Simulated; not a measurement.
# In2BiN (ordered alloy on zincblende lattice): testing the settings of Wannier runs

Aim: run 2 Wannier inputs for In2BiN (ordered alloy on zincblende lattice) as typed, and read from each log whether it ends well.

Program: an electronic-structure code. Level of theory: plane waves, PAW; the settings change from run to run, as each input shows. These are calculated values, not measurements.

1 further run of the same task is left out (it didn't finish). Runs told in other sessions of the task aren't counted.

## 1. The system as given

The structure is trigonal, space group R3m (No. 160). Conventional cell: a = 3.441 Å, b = 3.441 Å, c = 28.579 Å, α = 90.00°, β = 90.00°, γ = 120.00°. Around N (site symmetry 3m) lie 4 In at 2.15 to 2.17 Å. Bi (site symmetry 3m) has 1 In at 2.96 Å in its first shell of neighbours. In (site symmetry 3m) has 3 N at 2.15 Å in its first shell of neighbours. In (site symmetry 3m) is surrounded by 1 N at 2.17 Å.

As a file:

```cif
data_structure
_symmetry_space_group_name_H-M 'P 1'
_symmetry_Int_Tables_number 1
_cell_length_a 9.7314
_cell_length_b 9.7314
_cell_length_c 9.7314
_cell_angle_alpha 20.366
_cell_angle_beta 20.366
_cell_angle_gamma 20.366
_cell_volume 97.68
loop_
_atom_site_label
_atom_site_type_symbol
_atom_site_fract_x
_atom_site_fract_y
_atom_site_fract_z
_atom_site_occupancy
N1 N 0.00022 0.00022 0.00022 1
Bi1 Bi 0.53503 0.53503 0.53503 1
In1 In 0.63850 0.63850 0.63850 1
In2 In 0.07626 0.07626 0.07626 1
```

Cell and atoms come from an earlier r2SCAN relaxation. No run includes spin-orbit coupling, which matters for Bi, In.

## 2. Try 1

Contents of input.yaml:

```yaml
crystal:
  lattice:
    - [1.7204176399, 0.9932835873, 9.5264523792]
    - [-1.7204176399, 0.9932835873, 9.5264523792]
    - [0.0, -1.9865671752, 9.5264523792]
  atoms:
    - { symbol: "N", position: [0.0002194941, 0.0002194941, 0.0002194941] }
    - { symbol: Bi, position: [0.5350255128, 0.5350255128, 0.5350255128] }
    - { symbol: In, position: [0.6384981867, 0.6384981867, 0.6384981867] }
    - { symbol: In, position: [0.0762568064, 0.0762568064, 0.0762568064] }
kpoints:
  mp_grid: { grid: [6, 6, 6] }
  band_path:
    path:
      - [[0.0, 0.0, 0.0], [-0.5, -0.5, -0.5], [-0.5, -0.1739142440019, -0.826085755998]]
      - [[-0.1739142440019, 0.173914244002, -0.5], [1.356349075597e-15, 1.214991089754e-15, -0.5], [0.0, 0.0, 0.0], [1.309739973493e-15, 0.336957122001, -0.336957122001]]
      - [[-0.336957122001, 1.230328999057e-15, -0.663042877999], [-0.5, 5.8757472101e-16, -0.5], [0.0, 0.0, 0.0]]
    npoints: 10
hamiltonian:
  xc: pbe
scf:
  occupations: { method: fermi_dirac, width: 0.02 }
  n_extra_bands: 6
output:
  forces: false
  stress: false
  eigenvalues: true
  wannier:
    kmesh: [6, 6, 6]
    projections:
      - { species: "N", l: s, shell: 2 }
      - { species: "N", l: p, shell: 2 }
      - { species: In, l: s, shell: 5 }
    minimise: true
    write_hr: true
    conv_tol: 1.0e-08
    max_iter: 1000
```

On the command line:

```
$ dft run input.yaml --threads 4 --pin off --max-ram 3686MiB --backend cpu --events-out ev --progress --plain --runs-dir out
```

The program printed (excerpt; [...] marks lines left out):

```text
Warning: RAYON_NUM_THREADS=4 ignored (pool sized by the plan → 4); use --threads N
[...]
scf.n_extra_bands = 6 over 23 filled bands (N_el = 46.0): the run solves 29 bands
[...]
Pseudopotentials: kind: paw
Pseudopotential: N, paw, valence charge 5, recommended cutoff 420 eV (normal), N.paw
Pseudopotential: Bi, paw, valence charge 15, recommended cutoff 420 eV (normal), Bi.paw
Pseudopotential: In, paw, valence charge 13, recommended cutoff 420 eV (normal), In.paw
Functional definition: PBE
[...]
Crystal: 4 atoms, lattice volume = 97.676 Å³
Basis set: ecut = 420 eV, 1903 PW (Γ), FFT grids on a1−a3, a2−a3, a3
Bands: 29, of which v1, the nominal top of the filled ones, is band 23 counted from 1 (22 counted from 0)
Symmetry: 6 space group operations
Space group: R3m (ITA 160), of the structure as read, at distance tolerance 4.6e-5 Å
k-points: 32 of 216 (time reversal used)
[...]
SCF iter   1: F=—  HF=-23975.389128 eV  |F-HF|=—  |Δ(HF+E_count)|=         —  Δρ=4.02e-3  dr2=8.23e-2  ethr=1.77e-3  ⟨swp⟩=6.8  Hψ=4573  notcnv=0  defer=2
[...]
SCF iter   8: F=-23975.372912 eV  HF=-23975.372912 eV  |F-HF|=1.81e-8  |Δ(HF+E_count)|=   7.99e-8  Δρ=4.30e-6  dr2=4.31e-8  ethr=2.17e-10  ⟨swp⟩=7.9  Hψ=2787  notcnv=0
[...]
NSCF: frozen V_eff on 73 k-points
NSCF: frozen V_eff on 34 k-points
WARN: eigensolver did not converge in 28 slots of this pass, the one above among them; of largest residual over every band (k=33): 2 band(s) unlocked (lowest unlocked band 27, counted from 0; max residual 3.53e-2 eV among the unlocked bands, 3.53e-2 eV over every band); of lowest unlocked [...]
the Wannier pass solved 34 of the 216 points of its mesh, and has the states at the others by symmetry: states obtained by the crystal's operations at points that were solved too leave a residual of 2.30e-13 eV (read by the count's bands and the next), within 5.56e-6 eV
NSCF: frozen V_eff on 34 k-points
the Wannier pass solved 34 of the 216 points of its mesh, and has the states at the others by symmetry: states obtained by the crystal's operations at points that were solved too leave a residual of 2.86e-13 eV (read by the count's bands and the next), within 5.56e-6 eV
SCF converged after 8 iterations
Free energy (F): -23975.372912 eV
[...]
E sigma→0 (E₀):  -23975.369430 eV
Entropy (-TS):   -0.006963 eV (-1.741 meV/atom)
Fermi energy:    9.235980 eV
[...]
--- Band table (eV; the first three rows and the last of 32) ---
[...]
Wannier search: line search 1 of at most 1000: gauge-dependent spread (as the search counts it) 1.2245687 Å², largest recent change 1.6e0 Å² and fall left 1.5e-2 Å² against conv_tol 1.0e-8 Å², 0 stops escaped
```

Wall time 9.6 s (4 threads of Arm Neoverse V1, shared host); peak memory 0.53 GiB.

The run ended, but the log doubts its result. The cause: the eigensolver left some bands unconverged. The analysis is set aside.

## 3. Try 2

Changes to input.yaml since step 2:

```diff
@@ -28,7 +28,4 @@
   wannier:
-    kmesh: [6, 6, 6]
-    projections:
-      - { species: "N", l: s, shell: 2 }
-      - { species: "N", l: p, shell: 2 }
-      - { species: In, l: s, shell: 5 }
+    kmesh: [3, 3, 3]
+    projections: [{ species: "N", l: s, shell: 2 }, { species: "N", l: p, shell: 2 }]
     minimise: true
```

On the command line:

```
$ dft run input.yaml --threads 4 --pin off --max-ram 3686MiB --backend cpu --events-out ev --progress --plain --runs-dir out
```

The program printed (excerpt; [...] marks lines left out):

```text
Warning: RAYON_NUM_THREADS=4 ignored (pool sized by the plan → 4); use --threads N
[...]
scf.n_extra_bands = 6 over 23 filled bands (N_el = 46.0): the run solves 29 bands
[...]
[... 5 set-up lines as earlier in the session ...]
[...]
Crystal: 4 atoms, lattice volume = 97.676 Å³
Basis set: ecut = 420 eV, 1903 PW (Γ), FFT grids on a1−a3, a2−a3, a3
Bands: 29, of which v1, the nominal top of the filled ones, is band 23 counted from 1 (22 counted from 0)
[... 2 set-up lines as earlier in the session ...]
k-points: 32 of 216 (time reversal used)
[...]
SCF iter   1: F=—  HF=-23975.389128 eV  |F-HF|=—  |Δ(HF+E_count)|=         —  Δρ=4.02e-3  dr2=8.23e-2  ethr=1.77e-3  ⟨swp⟩=6.8  Hψ=4573  notcnv=0  defer=2
[...]
SCF iter   8: F=-23975.372912 eV  HF=-23975.372912 eV  |F-HF|=1.81e-8  |Δ(HF+E_count)|=   7.99e-8  Δρ=4.30e-6  dr2=4.31e-8  ethr=2.17e-10  ⟨swp⟩=7.9  Hψ=2787  notcnv=0
[...]
NSCF: frozen V_eff on 73 k-points
NSCF: frozen V_eff on 9 k-points
WARN: eigensolver did not converge in 6 slots of this pass, the one above among them; of largest residual over every band (k=0): 2 band(s) unlocked (lowest unlocked band 27, counted from 0; max residual 5.98e-3 eV among the unlocked bands, 5.98e-3 eV over every band); of lowest unlocked [...]
the Wannier pass solved 9 of the 27 points of its mesh, and has the states at the others by symmetry: states obtained by the crystal's operations at points that were solved too leave a residual of 2.35e-13 eV (read by the count's bands and the next), within 1.67e-5 eV
SCF converged after 8 iterations
Free energy (F): -23975.372912 eV
[...]
E sigma→0 (E₀):  -23975.369430 eV
Entropy (-TS):   -0.006963 eV (-1.741 meV/atom)
Fermi energy:    9.235980 eV
[...]
--- Band table (eV; the first three rows and the last of 32) ---
[...]
Wannier search: line search 1 of at most 1000: gauge-dependent spread (as the search counts it) 1.1102527 Å², largest recent change 2.4e-1 Å² and fall left 2.2e-2 Å² against conv_tol 1.0e-8 Å², 0 stops escaped
```

Wall time 5.1 s (4 threads of Arm Neoverse V1, shared host); peak memory 0.41 GiB.

The run ended, but the log doubts its result. The cause: the eigensolver left some bands unconverged. The analysis is set aside.

## 4. Summary

| try | settings | ended | fault | time |
| --- | --- | --- | --- | --- |
| 1 | PBE, 6 functions, 6×6×6 | ended with warnings | the eigensolver left some bands unconverged | 9.6 s |
| 2 | PBE, 4 functions, 3×3×3 | ended with warnings | the eigensolver left some bands unconverged | 5.1 s |

In words: 2 ended with warnings. No run passed without a fault or warning, so no result is quoted.
